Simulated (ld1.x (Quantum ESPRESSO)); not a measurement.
# Scandium: generating and testing an ultrasoft potential, part 2 of 2

Aim: build the potential from the settings below, then test how well it stands in for the atom: other configurations, scattering, ghost states and the plane-wave cutoff that it needs.

ld1.x (Quantum ESPRESSO) 7.5; PBE, scalar-relativistic. Earlier steps stand in the parts before.

**3. Testing the new file in other configurations**

Sc.test.in reads:

```
 &input
   title='Sc', zed=21., rel=1, dft='PBE', iswitch=2,
   config='[Ar] 3d1 4s2 4p0'
 /
 &test
   file_pseudo='Sc.UPF', nconf=8,
   configts(1)='3p6 3d1 4s2 4p0',
   configts(2)='3p6 3d1 4s1 4p0',
   configts(3)='3p6 3d1 4s0 4p0',
   configts(4)='3p6 3d0 4s0 4p0',
   configts(5)='3p6 3d1 4s0 4p1',
   configts(6)='3p6 3d0 4s2 4p0',
   configts(7)='3p6 3d2 4s0 4p0',
   configts(8)='3p6 3d1 4s1 4p1'
 /
```

Started as:

```bash
$ ld1.x < Sc.test.in > Sc.test.out
```

Sc.test.out, the pseudopotential blocks, each with the warnings that came before it:

```text
     Warning: convergence not achieved
     ---------------------- Testing the pseudopotential ----------------------

     Sc
     scalar relativistic calculation

     atomic number is 21.00   valence charge is  9.00
     dft =PBE   lsd =0 sic =0 latt =0  beta=0.20 tr2=1.0E-14
     mesh =1173 r(mesh) = 100.03074 xmin = -7.00 dx = 0.01250

     n l     nl             e AE (Ry)        e PS (Ry)    De AE-PS (Ry)
     2 1     3P   1( 6.00)       -2.47136       -2.47136       -0.00000
     3 2     3D   1( 1.00)       -0.23765       -0.23765        0.00000
     1 0     4S   1( 2.00)       -0.30744       -0.30744        0.00000
     3 1     4P   1( 0.00)       -0.10784       -0.07355       -0.03429  !

     eps = 4.1E-12  iter =201

     Etot =   -1528.114898 Ry,    -764.057449 Ha,  -20791.062354 eV
     Etotps =   -58.227361 Ry,     -29.113680 Ha,    -792.223601 eV

     Ekin =      14.451992 Ry,       7.225996 Ha,     196.629367 eV
     Encl =     -95.670444 Ry,     -47.835222 Ha,   -1301.662696 eV
     Ehrt =      45.046879 Ry,      22.523440 Ha,     612.894018 eV
     Ecxc =      -8.467817 Ry,      -4.233908 Ha,    -115.210519 eV
     Epseu=     -13.587972 Ry,      -6.793986 Ha,    -184.873771 eV

     ---------------------- End of pseudopotential test ----------------------

     Warning: convergence not achieved
     ---------------------- Testing the pseudopotential ----------------------

     Sc
     scalar relativistic calculation

     atomic number is 21.00   valence charge is  9.00
     dft =PBE   lsd =0 sic =0 latt =0  beta=0.20 tr2=1.0E-14
     mesh =1173 r(mesh) = 100.03074 xmin = -7.00 dx = 0.01250

     n l     nl             e AE (Ry)        e PS (Ry)    De AE-PS (Ry)
     2 1     3P   1( 6.00)       -2.98553       -2.97954       -0.00600  !
     3 2     3D   1( 1.00)       -0.73259       -0.72886       -0.00373
     1 0     4S   1( 1.00)       -0.71496       -0.71473       -0.00022
     3 1     4P   1( 0.00)       -0.46454       -0.39763       -0.06691  !

     eps = 3.1E-10  iter =201

     Etot =   -1527.608007 Ry,    -763.804003 Ha,  -20784.165754 eV
     Etotps =   -57.720427 Ry,     -28.860214 Ha,    -785.326418 eV
     dEtot_ae =       0.506891 Ry
     dEtot_ps =       0.506934 Ry,   Delta E=      -0.000043 Ry

     Ekin =      14.649644 Ry,       7.324822 Ha,     199.318561 eV
     Encl =     -91.054825 Ry,     -45.527412 Ha,   -1238.864002 eV
     Ehrt =      40.809595 Ry,      20.404797 Ha,     555.242823 eV
     Ecxc =      -8.179564 Ry,      -4.089782 Ha,    -111.288633 eV
     Epseu=     -13.945278 Ry,      -6.972639 Ha,    -189.735168 eV

     ---------------------- End of pseudopotential test ----------------------

     ---------------------- Testing the pseudopotential ----------------------

     Sc
     scalar relativistic calculation

     atomic number is 21.00   valence charge is  9.00
     dft =PBE   lsd =0 sic =0 latt =0  beta=0.20 tr2=1.0E-14
     mesh =1173 r(mesh) = 100.03074 xmin = -7.00 dx = 0.01250

     n l     nl             e AE (Ry)        e PS (Ry)    De AE-PS (Ry)
     2 1     3P   1( 6.00)       -3.59787       -3.58289       -0.01498  !
     3 2     3D   1( 1.00)       -1.31651       -1.30564       -0.01087  !
     1 0     4S   1( 0.00)       -1.16788       -1.16457       -0.00330
     3 1     4P   1( 0.00)       -0.86361       -0.74808       -0.11554  !

     eps = 1.9E-15  iter =  7

     Etot =   -1526.669560 Ry,    -763.334780 Ha,  -20771.397535 eV
     Etotps =   -56.783559 Ry,     -28.391780 Ha,    -772.579684 eV
     dEtot_ae =       1.445338 Ry
     dEtot_ps =       1.443801 Ry,   Delta E=       0.001536 Ry

     Ekin =      14.819860 Ry,       7.409930 Ha,     201.634462 eV
     Encl =     -85.549340 Ry,     -42.774670 Ha,   -1163.958065 eV
     Ehrt =      36.307809 Ry,      18.153905 Ha,     493.992912 eV
     Ecxc =      -7.886747 Ry,      -3.943374 Ha,    -107.304662 eV
     Epseu=     -14.475141 Ry,      -7.237571 Ha,    -196.944331 eV

     ---------------------- End of pseudopotential test ----------------------

     Warning: n=2, l=1 expected 0 nodes, found 1
     ---------------------- Testing the pseudopotential ----------------------

     Sc
     scalar relativistic calculation

     atomic number is 21.00   valence charge is  9.00
     dft =PBE   lsd =0 sic =0 latt =0  beta=0.20 tr2=1.0E-14
     mesh =1173 r(mesh) = 100.03074 xmin = -7.00 dx = 0.01250

     n l     nl             e AE (Ry)        e PS (Ry)    De AE-PS (Ry)
     2 1     3P   1( 6.00)       -4.74819       -4.79688        0.04869  !
     3 2     3D   1( 0.00)       -2.37412       -2.41344        0.03932  !
     1 0     4S   1( 0.00)       -1.83203       -1.82370       -0.00833  !
     3 1     4P   1( 0.00)       -1.44936       -1.25111       -0.19825  !

     eps = 8.4E-16  iter = 14

     Etot =   -1524.841626 Ry,    -762.420813 Ha,  -20746.527221 eV
     Etotps =   -54.945310 Ry,     -27.472655 Ha,    -747.569020 eV
     dEtot_ae =       3.273272 Ry
     dEtot_ps =       3.282051 Ry,   Delta E=      -0.008779 Ry

     Ekin =      10.386082 Ry,       5.193041 Ha,     141.309838 eV
     Encl =     -75.075966 Ry,     -37.537983 Ha,   -1021.460553 eV
     Ehrt =      28.171336 Ry,      14.085668 Ha,     383.290554 eV
     Ecxc =      -6.806578 Ry,      -3.403289 Ha,     -92.608217 eV
     Epseu=     -11.620183 Ry,      -5.810091 Ha,    -158.100642 eV

     ---------------------- End of pseudopotential test ----------------------

     ---------------------- Testing the pseudopotential ----------------------

     Sc
     scalar relativistic calculation

     atomic number is 21.00   valence charge is  9.00
     dft =PBE   lsd =0 sic =0 latt =0  beta=0.20 tr2=1.0E-14
     mesh =1173 r(mesh) = 100.03074 xmin = -7.00 dx = 0.01250

     n l     nl             e AE (Ry)        e PS (Ry)    De AE-PS (Ry)
     2 1     3P   1( 6.00)       -3.07339       -3.13110        0.05772  !
     3 2     3D   1( 1.00)       -0.80993       -0.86241        0.05248  !
     1 0     4S   1( 0.00)       -0.76187       -0.79308        0.03121  !
     3 1     4P   1( 1.00)       -0.50828       -0.46619       -0.04209  !

     eps = 8.0E-16  iter = 14

     Etot =   -1527.355903 Ry,    -763.677951 Ha,  -20780.735705 eV
     Etotps =   -57.398197 Ry,     -28.699098 Ha,    -780.942250 eV
     dEtot_ae =       0.758995 Ry
     dEtot_ps =       0.829164 Ry,   Delta E=      -0.070169 Ry

     Ekin =      15.207089 Ry,       7.603545 Ha,     206.902992 eV
     Encl =     -89.636517 Ry,     -44.818259 Ha,   -1219.566943 eV
     Ehrt =      39.664723 Ry,      19.832362 Ha,     539.666054 eV
     Ecxc =      -8.083814 Ry,      -4.041907 Ha,    -109.985898 eV
     Epseu=     -14.549678 Ry,      -7.274839 Ha,    -197.958455 eV

     ---------------------- End of pseudopotential test ----------------------

     Warning: convergence not achieved
     ---------------------- Testing the pseudopotential ----------------------

     Sc
     scalar relativistic calculation

     atomic number is 21.00   valence charge is  9.00
     dft =PBE   lsd =0 sic =0 latt =0  beta=0.20 tr2=1.0E-14
     mesh =1173 r(mesh) = 100.03074 xmin = -7.00 dx = 0.01250

     n l     nl             e AE (Ry)        e PS (Ry)    De AE-PS (Ry)
     2 1     3P   1( 6.00)       -3.36895       -3.42547        0.05652  !
     3 2     3D   1( 0.00)       -1.04314       -1.08490        0.04176  !
     1 0     4S   1( 2.00)       -0.83084       -0.82911       -0.00174
     3 1     4P   1( 0.00)       -0.54780       -0.45088       -0.09692  !

     eps = 2.5E-13  iter =201

     Etot =   -1527.498884 Ry,    -763.749442 Ha,  -20782.681065 eV
     Etotps =   -57.594145 Ry,     -28.797072 Ha,    -783.608257 eV
     dEtot_ae =       0.616013 Ry
     dEtot_ps =       0.633216 Ry,   Delta E=      -0.017203 Ry

     Ekin =      10.780861 Ry,       5.390431 Ha,     146.681088 eV
     Encl =     -87.458973 Ry,     -43.729487 Ha,   -1189.939953 eV
     Ehrt =      37.621846 Ry,      18.810923 Ha,     511.871289 eV
     Ecxc =      -7.597894 Ry,      -3.798947 Ha,    -103.374617 eV
     Epseu=     -10.939984 Ry,      -5.469992 Ha,    -148.846064 eV

     ---------------------- End of pseudopotential test ----------------------

     ---------------------- Testing the pseudopotential ----------------------

     Sc
     scalar relativistic calculation

     atomic number is 21.00   valence charge is  9.00
     dft =PBE   lsd =0 sic =0 latt =0  beta=0.20 tr2=1.0E-14
     mesh =1173 r(mesh) = 100.03074 xmin = -7.00 dx = 0.01250

     n l     nl             e AE (Ry)        e PS (Ry)    De AE-PS (Ry)
     2 1     3P   1( 6.00)       -2.69478       -2.66543       -0.02935  !
     3 2     3D   1( 2.00)       -0.51085       -0.50006       -0.01079  !
     1 0     4S   1( 0.00)       -0.61797       -0.62502        0.00704  !
     3 1     4P   1( 0.00)       -0.39320       -0.34866       -0.04454  !

     eps = 2.7E-16  iter = 14

     Etot =   -1527.557947 Ry,    -763.778973 Ha,  -20783.484654 eV
     Etotps =   -57.657385 Ry,     -28.828692 Ha,    -784.468681 eV
     dEtot_ae =       0.556951 Ry
     dEtot_ps =       0.569976 Ry,   Delta E=      -0.013026 Ry

     Ekin =      17.065132 Ry,       8.532566 Ha,     232.182948 eV
     Encl =     -93.659074 Ry,     -46.829537 Ha,   -1274.296617 eV
     Ehrt =      43.200665 Ry,      21.600333 Ha,     587.774993 eV
     Ecxc =      -8.592294 Ry,      -4.296147 Ha,    -116.904110 eV
     Epseu=     -15.671814 Ry,      -7.835907 Ha,    -213.225895 eV

     ---------------------- End of pseudopotential test ----------------------

     Warning: convergence not achieved
     ---------------------- Testing the pseudopotential ----------------------

     Sc
     scalar relativistic calculation

     atomic number is 21.00   valence charge is  9.00
     dft =PBE   lsd =0 sic =0 latt =0  beta=0.20 tr2=1.0E-14
     mesh =1173 r(mesh) = 100.03074 xmin = -7.00 dx = 0.01250

     n l     nl             e AE (Ry)        e PS (Ry)    De AE-PS (Ry)
     2 1     3P   1( 6.00)       -2.56557       -2.61412        0.04855  !
     3 2     3D   1( 1.00)       -0.32086       -0.36528        0.04442  !
     1 0     4S   1( 1.00)       -0.35816       -0.38629        0.02813  !
     3 1     4P   1( 1.00)       -0.14936       -0.13019       -0.01917  !

     eps = 1.4E-09  iter =201

     Etot =   -1527.910635 Ry,    -763.955318 Ha,  -20788.283225 eV
     Etotps =   -57.982272 Ry,     -28.991136 Ha,    -788.889004 eV
     dEtot_ae =       0.204262 Ry
     dEtot_ps =       0.245088 Ry,   Delta E=      -0.040826 Ry

     Ekin =      14.880480 Ry,       7.440240 Ha,     202.459238 eV
     Encl =     -94.344585 Ry,     -47.172292 Ha,   -1283.623469 eV
     Ehrt =      43.884246 Ry,      21.942123 Ha,     597.075583 eV
     Ecxc =      -8.370676 Ry,      -4.185338 Ha,    -113.888842 eV
     Epseu=     -14.031737 Ry,      -7.015869 Ha,    -190.911514 eV

     ---------------------- End of pseudopotential test ----------------------
```

Energies count from the reference configuration 3p6 3d1 4s2 4p0; the error is all-electron less pseudo. A star marks tests that logged a warning.

| valence configuration | charge | ΔE all-electron (eV) | error AE − PS (meV) |
| --- | --- | --- | --- |
| 3p6 3d1 4s1 4p0 * | +1 | 6.897 | -0.6 |
| 3p6 3d1 4s0 4p0 | +2 | 19.665 | +21 |
| 3p6 3d0 4s0 4p0 * | +3 | 44.535 | -119 |
| 3p6 3d1 4s0 4p1 | +1 | 10.327 | -955 |
| 3p6 3d0 4s2 4p0 * | +1 | 8.381 | -234 |
| 3p6 3d2 4s0 4p0 | +1 | 7.578 | -177 |
| 3p6 3d1 4s1 4p1 * | 0 | 2.779 | -555 |

**4. Logarithmic derivatives**

Taken from the files of the generation run. The phase is arctan(r·u′/u) with u = r·R, unwrapped, with energies in Ry. A pole is an energy at which the radial function vanishes at the test radius. The pseudo phase is shifted by a multiple of π to meet the all-electron one at the reference energy. Levels narrower than the energy grid can be missing from the poles. The last column is the largest difference on the grid between −1 and +1 Ry.

| channel | radius (bohr) | reference (Ry) | poles AE | poles PS | window around the reference with phases within 0.05 rad (Ry) | largest difference near zero (rad) |
| --- | --- | --- | --- | --- | --- | --- |
| s | 3.40 | -0.31 | 0.80 | 0.81, 3.58 | below 2.8 | 0.001 |
| p | 3.40 | -0.11 | -2.46, 1.46 | -2.46, 1.49, 2.75 | not even at the reference energy | 0.985 |
| d | 3.40 | -0.24 | -0.11, 2.58 | -0.11, 2.60 | below 4.0 | 0.000 |

Phases (rad) along the scan:

```csv
E (Ry),p AE,p PS,d AE,d PS
-4.00,1.415,1.415,1.423,1.423
-3.52,1.402,1.403,1.414,1.414
-3.04,1.385,1.386,1.402,1.402
-2.56,1.324,1.326,1.386,1.386
-2.08,-1.783,-1.780,1.366,1.366
-1.60,-1.826,-1.819,1.336,1.336
-1.12,-1.891,-1.874,1.285,1.285
-0.64,-2.027,-1.972,1.151,1.151
-0.16,-2.497,-2.205,-1.438,-1.438
0.32,-4.027,-3.042,-1.922,-1.922
0.80,-4.527,-4.165,-2.477,-2.476
1.28,-4.678,-4.504,-4.058,-4.055
1.76,-4.764,-7.718,-4.511,-4.509
2.24,-4.842,-7.803,-4.652,-4.650
2.72,-4.951,-7.851,-4.733,-4.729
3.20,-5.223,-7.888,-4.804,-4.796
3.68,-6.580,-7.922,-4.896,-4.877
4.16,-7.489,-7.958,-5.105,-5.028
4.64,-7.678,-8.001,-6.308,-5.626
```

**5. Plane-wave convergence, by spherical Bessel functions**

This step uses the generator's waves and projectors in a separate script. Basis: spherical Bessel functions vanishing at 20 bohr, q² up to the cutoff; potential fixed at the reference.

Even at 400 Ry an occupied level stays 619 mRy from its reference, so no cutoffs are read; the levels have long settled, so the basis size isn't the cause: the level found isn't the valence state, or the test fails for this file. The ghost test is not conclusive.

**6. What came out**

This closing draws on all 2 parts.

| quantity | value |
| --- | --- |
| cutoffs | not determined |
| bound ghosts | not determined |
| largest test error (AE − PS) | -955 meV, for 3p6 3d1 4s0 4p1 |
| largest phase difference near zero energy, channels read | 0.985 rad |
| lowest eigenvalue of the overlap (Bessel basis) | 0.104 (p) |

The worst unpolarised test, 3p6 3d1 4s0 4p1, is off by 955 meV on 10.3 eV; by total energies transferability rates as poor. Even at 400 Ry an occupied level stays 619 mRy from its reference, so no cutoffs are read; the levels have long settled, so the basis size isn't the cause: the level found isn't the valence state, or the test fails for this file. Ghosts could not be judged. Of the channels read, p scatters worst near zero energy, by up to 0.99 rad. All of this concerns the isolated atom, not yet a solid.

The calculation behind this took 3.2 s of wall time on one thread of Arm Neoverse V1. The machine was shared, so the time is rough.
